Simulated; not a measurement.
**SrPt3: a trial structure relaxed**

Aim: relax SrPt3 from this start, BiF3 (D0_3) type (Fm-3m, No. 225), and see where it ends.

Program: an electronic-structure code. Level of theory: DFT PBE, scalar-relativistic, plane waves, PAW. These are calculated values, not measurements.

## 1. Starting point

The structure is cubic, space group Fm-3m (No. 225). Conventional cell: a = 7.097 Å, b = 7.097 Å, c = 7.097 Å, α = 90.00°, β = 90.00°, γ = 90.00°. Around Sr (site symmetry m-3m) lie 8 Pt at 3.07 Å. Pt (site symmetry m-3m) is surrounded by 8 Pt at 3.07 Å. Pt (site symmetry -43m) is surrounded by 4 Sr at 3.07 Å and 4 Pt at 3.07 Å.

As a file:

```cif
data_structure
_symmetry_space_group_name_H-M 'P 1'
_symmetry_Int_Tables_number 1
_cell_length_a 5.0181
_cell_length_b 5.0181
_cell_length_c 5.0181
_cell_angle_alpha 60.000
_cell_angle_beta 60.000
_cell_angle_gamma 60.000
_cell_volume 89.35
loop_
_atom_site_label
_atom_site_type_symbol
_atom_site_fract_x
_atom_site_fract_y
_atom_site_fract_z
_atom_site_occupancy
Sr1 Sr 0.00000 0.00000 0.00000 1
Pt1 Pt 0.50000 0.50000 0.50000 1
Pt2 Pt 0.25000 0.25000 0.25000 1
Pt3 Pt 0.75000 0.75000 0.75000 1
```

## 2. Quick check of gap, pressure and forces

Input file input.yaml:

```yaml
crystal:
  lattice:
    - [0.0, 3.5483649766, 3.5483649766]
    - [3.5483649766, 0.0, 3.5483649766]
    - [3.5483649766, 3.5483649766, 0.0]
  atoms:
    - { symbol: Sr, position: [0.0, 0.0, 0.0] }
    - { symbol: Pt, position: [0.5, 0.5, 0.5] }
    - { symbol: Pt, position: [0.25, 0.25, 0.25] }
    - { symbol: Pt, position: [0.75, 0.75, 0.75] }
basis:
  ecutwfc: 420
kpoints:
  mp_grid: { grid: [4, 4, 4] }
hamiltonian:
  xc: pbe
scf:
  occupations: { method: gaussian, width: 0.1 }
  lower_state_search: "off"
output:
  forces: true
  stress: true
  eigenvalues: true
```

On the command line:

```console
$ dft run input.yaml --threads 1 --pin off --max-ram 2560MiB --backend cpu --events-out ev --progress --plain --runs-dir out
```

The log of the run (excerpt; [...] marks lines left out):

```text
Warning: RAYON_NUM_THREADS=1 ignored (pool sized by the plan → 1); use --threads N
[...]
Pseudopotentials: kind: paw
Pseudopotential: Sr, paw, valence charge 10, recommended cutoff 420 eV (normal), Sr.paw
Pseudopotential: Pt, paw, valence charge 18, recommended cutoff 420 eV (normal), Pt.paw
Functional definition: PBE
[...]
Crystal: 4 atoms, lattice volume = 89.354 Å³
Basis set: ecut = 420 eV, 1807 PW (Γ), exchange–correlation on 72×72×72 points (8 copies of the dense FFT grid, shifted against one another)
Bands: 39, of which v1, the nominal top of the filled ones, is band 32 counted from 1 (31 counted from 0)
Symmetry: 48 space group operations
Space group: Fm-3m (ITA 225), of the structure as read, at distance tolerance 4.5e-5 Å
k-points: 8 of 64
[...]
SCF iter   1: F=—  HF=-41113.196687 eV  |F-HF|=—  |Δ(HF+E_count)|=         —  Δρ=6.29e-3  dr2=4.23e-2  ethr=1.77e-3  ⟨swp⟩=7.2  Hψ=1340  notcnv=0
[...]
SCF iter   7: F=-41113.198995 eV  HF=-41113.198995 eV  |F-HF|=1.90e-9  |Δ(HF+E_count)|=   2.07e-8  Δρ=1.71e-6  dr2=4.41e-9  ethr=1.56e-10  ⟨swp⟩=8.2  Hψ=1228  notcnv=0
[...]
SCF converged after 7 iterations
Free energy (F): -41113.198995 eV
[...]
E sigma→0 (E₀):  -41113.190357 eV
Entropy (-TS):   -0.017276 eV (-4.319 meV/atom)
Fermi energy:    13.559801 eV
[...]
--- Forces (eV/Å), atoms counted from 1 ---
  atom   1  Sr    -0.00000000     0.00000000     0.00000000
  atom   2  Pt     0.00000000    -0.00000000    -0.00000000
  atom   3  Pt     0.00000000    -0.00000000     0.00000000
  atom   4  Pt     0.00000000     0.00000000     0.00000000
[...]
--- Stress (GPa, compression-positive) ---
      -11.375565      -0.000000       0.000000
       -0.000000     -11.375565      -0.000000
        0.000000       0.000000     -11.375565
  P = ⅓ Tr σ = -11.3756 GPa (-113.756 kbar)
--- Band table (eV; the first three rows and the last of 8) ---
[...]
```

Wall time 1.8 s (1 thread of Intel Xeon Platinum 8259CL at 2.50GHz (Skylake/Cascade Lake), shared host); peak memory 0.39 GiB.

The probe gives pressure -11.4 GPa, largest force 0.00 eV/Å, gap on this mesh none (metal). With stress or forces this large, a rough relaxation on a coarse mesh goes ahead of the careful one.

## 3. Coarse relaxation

input.yaml, as its differences from that of step 2:

```diff
@@ -23 +23,6 @@
   eigenvalues: true
+relax:
+  adjacent_minimum: "off"
+  f_tol: 0.04
+  max_steps: 70
+  cell: { stress_tol: 0.4 }
```

On the command line:

```console
$ dft run input.yaml --threads 1 --pin off --max-ram 2560MiB --backend cpu --events-out ev --progress --plain --runs-dir out
```

The log of the run:

```text
Warning: RAYON_NUM_THREADS=1 ignored (pool sized by the plan → 1); use --threads N
Engine: dft, x86_64-unknown-linux-gnu
[... 4 set-up lines as earlier in the session ...]
  parameter kappa = 0.804
  parameter beta = 0.06672455060314922
  exchange = pbe_x(kappa = kappa, mu = beta*pi^2/3)
  correlation = pbe_c(beta = beta)
Crystal: 4 atoms, lattice volume = 89.354 Å³
Basis set: ecut = 420 eV, 1807 PW (Γ), exchange–correlation on 72×72×72 points (8 copies of the dense FFT grid, shifted against one another)
Bands: 39, of which v1, the nominal top of the filled ones, is band 32 counted from 1 (31 counted from 0)
[... 2 set-up lines as earlier in the session ...]
k-points: 8 of 64
Non-local potential: Sr, projectors of the file, l = 0: 3, l = 1: 2, l = 2: 2
Non-local potential: Pt, projectors of the file, l = 0: 3, l = 1: 2, l = 2: 2, l = 3: 1
PAW form: soft (Blöchl's): semilocal exchange-correlation on the pseudo side does not see the compensation charge
PAW one-centre angular grid: Sr, 110 points (default); XC on 64 Gauss nodes
PAW one-centre angular grid: Pt, 590 points (default); XC on 64 Gauss nodes
Initial density: superposition of atomic densities (neutral atoms: chi_scale 0, normalization atom), corrected by the library's trained network
Initial wavefunctions: pseudopotential atomic-orbital guess
Functional: x = pbe(κ = 0.804, μ = 0.2195149727645171), c = pbe(β = 0.06672455060314922)
SCF iter   1: F=—  HF=-41113.196687 eV  |F-HF|=—  |Δ(HF+E_count)|=         —  Δρ=6.29e-3  dr2=4.23e-2  ethr=1.77e-3  ⟨swp⟩=7.2  Hψ=1340  notcnv=0
preconditioner: auto → Resta (q_TF=auto, 2.581 Å⁻¹)  ε∞=10.2  [insulator: Δε(μ)=0.130 eV  Ē_g=7.989 eV  σ=0.100 eV  W_gap=0.63  n_scr=26 (ndim 8)  ℏωp=24.2 eV  f_vac=0.000  D(μ)=3.22/eV (n_scr^D=26)  ε∞_Penn≈10.2]
SCF iter   2: F=—  HF=-41113.199137 eV  |F-HF|=—  |Δ(HF+E_count)|=   2.45e-3  Δρ=2.18e-3  dr2=2.23e-3  ethr=6.61e-5  ⟨swp⟩=2.0  Hψ=442  notcnv=0  defer=1
SCF iter   3: F=—  HF=-41113.199029 eV  |F-HF|=—  |Δ(HF+E_count)|=   1.08e-4  Δρ=8.39e-4  dr2=3.66e-4  ethr=3.49e-6  ⟨swp⟩=2.0  Hψ=353  notcnv=0  defer=1
SCF iter   4: F=—  HF=-41113.198993 eV  |F-HF|=—  |Δ(HF+E_count)|=   3.60e-5  Δρ=1.35e-4  dr2=2.39e-5  ethr=5.72e-7  ⟨swp⟩=2.2  Hψ=421  notcnv=0  defer=1
SCF iter   5: F=—  HF=-41113.198996 eV  |F-HF|=—  |Δ(HF+E_count)|=   2.61e-6  Δρ=3.96e-5  dr2=2.25e-6  ethr=3.73e-8  ⟨swp⟩=2.0  Hψ=410  notcnv=0  defer=1
SCF iter   6: F=—  HF=-41113.198995 eV  |F-HF|=—  |Δ(HF+E_count)|=   4.34e-7  Δρ=8.12e-6  dr2=1.32e-7  ethr=3.52e-9  ⟨swp⟩=2.0  Hψ=388  notcnv=0  defer=1
SCF iter   7: F=-41113.198995 eV  HF=-41113.198995 eV  |F-HF|=1.88e-9  |Δ(HF+E_count)|=   2.07e-8  Δρ=1.70e-6  dr2=4.37e-9  ethr=1.56e-10  ⟨swp⟩=9.4  Hψ=1287  notcnv=0
SCF 1 converged in 7 iterations: F = -41113.198995 eV  dr2 = 4.37e-9
relax step   1: F+E_penalty+E_count = -41113.19899511 eV  Δ(F+E_penalty+E_count) = +0.000e0 eV  max|allowed force component| = 9.714e-17 eV/Å  Δτ_max = 0.0000 Å  P = -11.376 GPa  Ω = 89.354 Å³  (7 SCF iters, dr2 threshold 1.00e-7 eV, accepted)
Crystal: 4 atoms, lattice volume = 76.913 Å³
Basis set: ecut = 420 eV, 1459 PW (Γ), exchange–correlation on 72×72×72 points (8 copies of the dense FFT grid, shifted against one another)
Initial density: handed on by an earlier stage of this run
Initial wavefunctions: those handed on with the density
iter 1 solved again at ethr=8.39e-4 eV; its pass at ethr=3.10e-3 eV (dr2=5.37e-1 eV) is discarded
SCF iter   1: F=—  HF=-41113.827399 eV  |F-HF|=—  |Δ(HF+E_count)|=         —  Δρ=1.93e-2  dr2=5.42e-1  ethr=8.39e-4  ⟨swp⟩=1.0  Hψ=1689  notcnv=0
preconditioner: auto → Kerker (q_TF=auto, 2.646 Å⁻¹)  [metal: Δε(μ)=0.071 eV  Ē_g=8.575 eV  σ=0.100 eV  W_gap=0.36  n_scr=26 (ndim 8)  ℏωp=26.1 eV  f_vac=0.000  D(μ)=3.70/eV (n_scr^D=26)]
SCF iter   2: F=—  HF=-41113.745863 eV  |F-HF|=—  |Δ(HF+E_count)|=   8.15e-2  Δρ=1.00e-2  dr2=1.69e-1  ethr=8.39e-4  ⟨swp⟩=2.0  Hψ=350  notcnv=0
SCF iter   3: F=—  HF=-41113.708067 eV  |F-HF|=—  |Δ(HF+E_count)|=   3.78e-2  Δρ=2.32e-3  dr2=1.01e-2  ethr=2.64e-4  ⟨swp⟩=2.2  Hψ=479  notcnv=0
SCF iter   4: F=—  HF=-41113.705116 eV  |F-HF|=—  |Δ(HF+E_count)|=   2.95e-3  Δρ=6.23e-4  dr2=3.00e-4  ethr=1.57e-5  ⟨swp⟩=1.8  Hψ=403  notcnv=0
SCF iter   5: F=—  HF=-41113.705085 eV  |F-HF|=—  |Δ(HF+E_count)|=   3.09e-5  Δρ=1.18e-4  dr2=1.08e-5  ethr=4.69e-7  ⟨swp⟩=2.0  Hψ=425  notcnv=0
SCF iter   6: F=—  HF=-41113.705086 eV  |F-HF|=—  |Δ(HF+E_count)|=   9.36e-7  Δρ=3.10e-5  dr2=7.84e-7  ethr=1.69e-8  ⟨swp⟩=2.2  Hψ=437  notcnv=0
SCF iter   7: F=-41113.705086 eV  HF=-41113.705086 eV  |F-HF|=5.69e-9  |Δ(HF+E_count)|=   1.11e-7  Δρ=6.54e-6  dr2=2.18e-8  ethr=6.25e-10  ⟨swp⟩=8.5  Hψ=1309  notcnv=0
SCF 2 converged in 7 iterations: F = -41113.705086 eV  dr2 = 2.18e-8
relax step   2: F+E_penalty+E_count = -41113.70508626 eV  Δ(F+E_penalty+E_count) = -5.061e-1 eV  max|allowed force component| = 3.099e-16 eV/Å  Δτ_max = 0.0000 Å  P = +0.407 GPa  Ω = 76.913 Å³  energy of the carried Pulay correction = +2.695e-3 eV  (7 SCF iters, dr2 threshold 4.00e-7 eV, accepted)
Crystal: 4 atoms, lattice volume = 77.284 Å³
iter 1 solved again at ethr=5.75e-7 eV; its pass at ethr=3.10e-3 eV (dr2=3.68e-4 eV) is discarded
SCF iter   1: F=—  HF=-41113.705417 eV  |F-HF|=—  |Δ(HF+E_count)|=         —  Δρ=5.91e-4  dr2=5.09e-4  ethr=5.75e-7  ⟨swp⟩=2.1  Hψ=1335  notcnv=0
preconditioner: auto → Resta (q_TF=auto, 2.644 Å⁻¹)  ε∞=10.0  [insulator: Δε(μ)=0.113 eV  Ē_g=8.658 eV  σ=0.100 eV  W_gap=0.57  n_scr=26 (ndim 8)  ℏωp=26.0 eV  f_vac=0.000  D(μ)=3.16/eV (n_scr^D=26)  ε∞_Penn≈10.0]
SCF iter   2: F=—  HF=-41113.705332 eV  |F-HF|=—  |Δ(HF+E_count)|=   8.53e-5  Δρ=2.83e-4  dr2=1.32e-4  ethr=5.75e-7  ⟨swp⟩=1.5  Hψ=318  notcnv=0
SCF iter   3: F=—  HF=-41113.705301 eV  |F-HF|=—  |Δ(HF+E_count)|=   3.05e-5  Δρ=6.44e-5  dr2=7.25e-6  ethr=2.06e-7  ⟨swp⟩=2.0  Hψ=395  notcnv=0
iter 4 did not close the SCF: its close was put off for the readings that it lacked (scf_convergence_deferred on its scf_iter line)
SCF iter   4: F=-41113.705299 eV  HF=-41113.705299 eV  |F-HF|=4.58e-8  |Δ(HF+E_count)|=   2.06e-6  Δρ=1.77e-5  dr2=2.05e-7  ethr=1.13e-8  ⟨swp⟩=2.0  Hψ=412  notcnv=0
iter 5 did not close the SCF: its close was put off for the readings that it lacked (scf_convergence_deferred on its scf_iter line)
SCF iter   5: F=-41113.705299 eV  HF=-41113.705299 eV  |F-HF|=7.13e-10  |Δ(HF+E_count)|=   1.20e-8  Δρ=2.97e-6  dr2=6.06e-9  ethr=3.20e-10  ⟨swp⟩=2.0  Hψ=437  notcnv=0
SCF iter   6: F=-41113.705299 eV  HF=-41113.705299 eV  |F-HF|=7.28e-12  |Δ(HF+E_count)|=   1.11e-9  Δρ=7.77e-7  dr2=3.79e-10  ethr=9.47e-12  ⟨swp⟩=1.8  Hψ=926  notcnv=0
SCF 3 converged in 6 iterations: F = -41113.705299 eV  dr2 = 3.79e-10
relax step   3: F+E_penalty+E_count = -41113.70529904 eV  Δ(F+E_penalty+E_count) = -2.128e-4 eV  max|allowed force component| = 2.822e-16 eV/Å  Δτ_max = 0.0000 Å  P = -0.146 GPa  Ω = 77.284 Å³  energy of the carried Pulay correction = +2.608e-3 eV  (6 SCF iters, dr2 threshold 4.00e-7 eV, accepted)
Basis set: ecut = 420 eV, 1459 PW (Γ), exchange–correlation on 64×64×64 points (8 copies of the dense FFT grid, shifted against one another)
Initial wavefunctions: pseudopotential atomic-orbital guess (no wavefunctions were taken with the density)
iter 1 solved again at ethr=8.04e-6 eV; its pass at ethr=3.10e-3 eV (dr2=5.15e-3 eV) is discarded
SCF iter   1: F=—  HF=-41113.702125 eV  |F-HF|=—  |Δ(HF+E_count)|=         —  Δρ=3.38e-4  dr2=1.39e-5  ethr=8.04e-6  ⟨swp⟩=3.1  Hψ=1982  notcnv=0
eigensolver tolerance schedule: the retry pair's looser diagonalisation over-reported the residual by 370.11 of it (diagonalisation noise at 25.77 of the residual, at the tolerance the schedule requests for it); recorded, not acted on — ethr = c·dr2/N_el stays at c = 1.0e-1
preconditioner: auto → Resta (q_TF=auto, 2.644 Å⁻¹)  ε∞=10.1  [insulator: Δε(μ)=0.112 eV  Ē_g=8.655 eV  σ=0.100 eV  W_gap=0.57  n_scr=26 (ndim 8)  ℏωp=26.0 eV  f_vac=0.000  D(μ)=3.17/eV (n_scr^D=26)  ε∞_Penn≈10.1]
SCF iter   2: F=—  HF=-41113.702129 eV  |F-HF|=—  |Δ(HF+E_count)|=   4.32e-6  Δρ=1.75e-4  dr2=3.41e-6  ethr=2.17e-8  ⟨swp⟩=2.5  Hψ=593  notcnv=0
SCF iter   3: F=—  HF=-41113.702139 eV  |F-HF|=—  |Δ(HF+E_count)|=   1.00e-5  Δρ=1.09e-5  dr2=1.19e-8  ethr=5.33e-9  ⟨swp⟩=2.4  Hψ=564  notcnv=0
iter 4 did not close the SCF: its close was put off for the readings that it lacked (scf_convergence_deferred on its scf_iter line)
SCF iter   4: F=-41113.702139 eV  HF=-41113.702139 eV  |F-HF|=4.58e-10  |Δ(HF+E_count)|=   3.36e-8  Δρ=1.85e-6  dr2=1.17e-9  ethr=1.86e-11  ⟨swp⟩=2.1  Hψ=567  notcnv=0
iter 5 did not close the SCF: its close was put off for the readings that it lacked (scf_convergence_deferred on its scf_iter line)
SCF iter   5: F=-41113.702139 eV  HF=-41113.702139 eV  |F-HF|=7.28e-12  |Δ(HF+E_count)|=  8.80e-10  Δρ=2.88e-7  dr2=4.68e-11  ethr=1.83e-12  ⟨swp⟩=2.0  Hψ=389  notcnv=0
SCF iter   6: F=-41113.702139 eV  HF=-41113.702139 eV  |F-HF|=7.28e-12  |Δ(HF+E_count)|=  2.18e-11  Δρ=5.62e-8  dr2=2.74e-12  ethr=1.00e-12  ⟨swp⟩=2.1  Hψ=896  notcnv=0
SCF 4 converged in 6 iterations: F = -41113.702139 eV  dr2 = 2.74e-12
relax step   4: F+E_penalty+E_count = -41113.70213889 eV  Δ(F+E_penalty+E_count) = +3.160e-3 eV  max|allowed force component| = 1.527e-16 eV/Å  Δτ_max = 0.0000 Å  P = -0.139 GPa  Ω = 77.284 Å³  stress off target by 1.39e-1 GPa  SCF on the basis re-selected at this cell (its energy is not comparable with the rows above)  (6 SCF iters)
basis re-selected at this cell: Δ(F+E_penalty+E_count) = +3.160e-3 eV, ΔP = +0.007 GPa vs the last step (what re-selecting the basis moved, of the pressure what is left beyond the Pulay correction that the steps carried, after the strain that the cell walked since its last selection, with what the two solves' SCF thresholds leave and, on support functions, any second-order correction that the steps lacked; it is no measure of the basis error at this ecutwfc). The dense FFT grid was sized anew with the basis: this SCF ran on 32×32×32 points, the steps before it on 36×36×36, so part of this shift can come from that change (see relax.cell in the input reference). This SCF's stress stands 1.39e-1 GPa from its target on what of the cell is left free (relax.cell.stress_tol is 4.00e-1 GPa) and its largest allowed force component is 1.53e-16 eV/Å (relax.f_tol is 4.00e-2 eV/Å): within both
SCF converged after 6 iterations
Free energy (F): -41113.702139 eV
Harris-Foulkes:  -41113.702139 eV  (|F-HF|=7.28e-12)
Internal energy: -41113.686309 eV  (E = F + TS)
E sigma→0 (E₀):  -41113.694224 eV
Entropy (-TS):   -0.015830 eV (-3.958 meV/atom)
Fermi energy:    16.566923 eV
--- Per-component energies (eV) ---
  E_band       = -698.121406
  E_kinetic    = 2165.109144
  E_local      = -6196.966974  (includes V_loc(G=0)·N_el)
  E_nonlocal   = 806.837114
  E_hartree    = 2253.153554
  E_xc         = -958.334764
  E_vxc        = -1069.857390  (∫ρ·V_xc dr)
  E_paw        = -31058.855515  (= ΣΔE_a)
  E_vpaw       = -909.550906  (= ΣTr[D̂ρ^β])
  E_aug_tail   = 0.000601  (compensation charges beyond the density's cutoff)
  E_ewald      = -8124.629468
  E_smearing   = -0.015830  (= −TS)
  E_closure    = 0.000000  (closes the sum)
  Σ components = -41113.702139   (vs F -41113.702139, Δ=0.00e0)
--- Forces (eV/Å), atoms counted from 1 ---
  atom   1  Sr    -0.00000000     0.00000000    -0.00000000
  atom   2  Pt     0.00000000     0.00000000    -0.00000000
  atom   3  Pt     0.00000000    -0.00000000    -0.00000000
  atom   4  Pt     0.00000000     0.00000000     0.00000000
  max |Σ_I F_I| component: 2.04e-16 eV/Å
--- Stress (GPa, compression-positive) ---
       -0.139083      -0.000000      -0.000000
       -0.000000      -0.139083      -0.000000
       -0.000000       0.000000      -0.139083
  P = ⅓ Tr σ = -0.1391 GPa (-1.391 kbar)
--- Band table (eV; the first three rows and the last of 8) ---
  k-point 0: bands = ["-81.0434", "-80.8057", "-80.8045", "-35.2798", "-35.2798", "-35.2798", "-35.0870", "-35.0870", "-35.0870", "-35.0540", "-35.0540", "-35.0540", "-17.1004", "0.6294", "0.6294", "0.6294", "9.4634", "12.1889", "12.1889", "13.4616", "13.4616", "13.4616", "13.8022", "13.8022", "13.8022", "15.1510", "15.1510", "15.1510", "15.6568", "15.6568", "15.8933", "15.8933", "19.7474", "20.3323", "20.3323", "20.3323", "22.9281", "23.4384", "23.4384"]
  k-point 1: bands = ["-81.0434", "-80.8056", "-80.8047", "-35.2823", "-35.2823", "-35.2787", "-35.0824", "-35.0824", "-35.0774", "-35.0652", "-35.0561", "-35.0561", "-17.0962", "0.5691", "0.6267", "0.6267", "10.3334", "12.6199", "12.6199", "12.8447", "13.2553", "13.2553", "13.8358", "13.8920", "13.8920", "14.8061", "14.8061", "15.0381", "15.5971", "15.5971", "16.0054", "16.0054", "17.2803", "19.9568", "19.9568", "20.9610", "22.5116", "22.5116", "23.7350"]
  k-point 2: bands = ["-81.0433", "-80.8052", "-80.8052", "-35.2847", "-35.2847", "-35.2766", "-35.0772", "-35.0771", "-35.0771", "-35.0681", "-35.0590", "-35.0590", "-17.0920", "0.5150", "0.6241", "0.6241", "11.8320", "12.7487", "12.9537", "13.0592", "13.0592", "13.6154", "13.6154", "13.7208", "13.7208", "14.1286", "14.1286", "14.1669", "15.5543", "15.5543", "16.1037", "16.1037", "16.7771", "19.5223", "19.5223", "21.0710", "21.8440", "22.7631", "22.7631"]
  k-point 7: bands = ["-81.0432", "-80.8052", "-80.8052", "-35.2909", "-35.2790", "-35.2790", "-35.0902", "-35.0665", "-35.0651", "-35.0651", "-35.0641", "-35.0640", "-17.0897", "0.5690", "0.5690", "0.6210", "11.9148", "12.2126", "12.2126", "13.0019", "13.2391", "13.6708", "13.6708", "14.2674", "14.2674", "14.3643", "14.4679", "15.0337", "15.6787", "15.6787", "16.3552", "16.6192", "17.0540", "17.1436", "17.1436", "21.5739", "21.5739", "22.9410", "23.0873"]
--- Relaxed structure (3 steps of the walk, 3 accepted, 1 SCFs on fresh bases) ---
  F+E_penalty+E_count = -41113.70213889 eV   max|allowed force component| = 1.527e-16 eV/Å   (the final SCF, on the basis selected at the relaxed cell)
  cell:  # Å, volume = 77.2840 Å³
    - [2.8613698572229296e-33, 3.380803611119564, 3.380803611119564]
    - [3.380803611119564, -3.5667604230269123e-34, 3.380803611119564]
    - [3.380803611119564, 3.380803611119564, -8.088903102221748e-34]
  atoms:
    - { symbol: Sr, position: [1.0972537326941581e-33, -1.2609491094991912e-33, -1.1438976393067095e-33] }
    - { symbol: Pt, position: [0.5, 0.5, 0.5] }
    - { symbol: Pt, position: [0.25, 0.25, 0.25] }
    - { symbol: Pt, position: [0.7499999999999999, 0.7499999999999999, 0.7499999999999999] }
```

Wall time 6.8 s (1 thread of Intel Xeon Platinum 8259CL at 2.50GHz (Skylake/Cascade Lake), shared host); peak memory 0.42 GiB.

Relaxation path:

```csv
step,energy from step 1 (eV/cell),largest force component (eV/Å),pressure (GPa),volume (Å³)
1,0.0000,0.0000,-11.38,89.35
2,-0.5061,0.0000,0.41,76.91
3,-0.5063,0.0000,-0.15,77.28
4,-0.5031,0.0000,-0.14,77.28
```

Step 1 is the start. Step 4 repeats the geometry before it on a plane-wave basis chosen anew for that cell, so its energy need not be comparable with the rows above.

Lengths and angles in the start's conventional setting:

|  | before | after | change |
| --- | --- | --- | --- |
| a (Å) | 7.097 | 6.762 | -4.7 % |
| b (Å) | 7.097 | 6.762 | -4.7 % |
| c (Å) | 7.097 | 6.762 | -4.7 % |
| volume (Å³/atom) | 22.34 | 19.32 | -13.5 % |
| shortest distance (Å) | 3.073 | 2.928 | -4.7 % |
| space group (0.01 Å) | Fm-3m | Fm-3m | same |

Forces and stress were held to the start's 48 operations: a distortion of lower symmetry was not tested.

(Continued in part 2 of 2.)
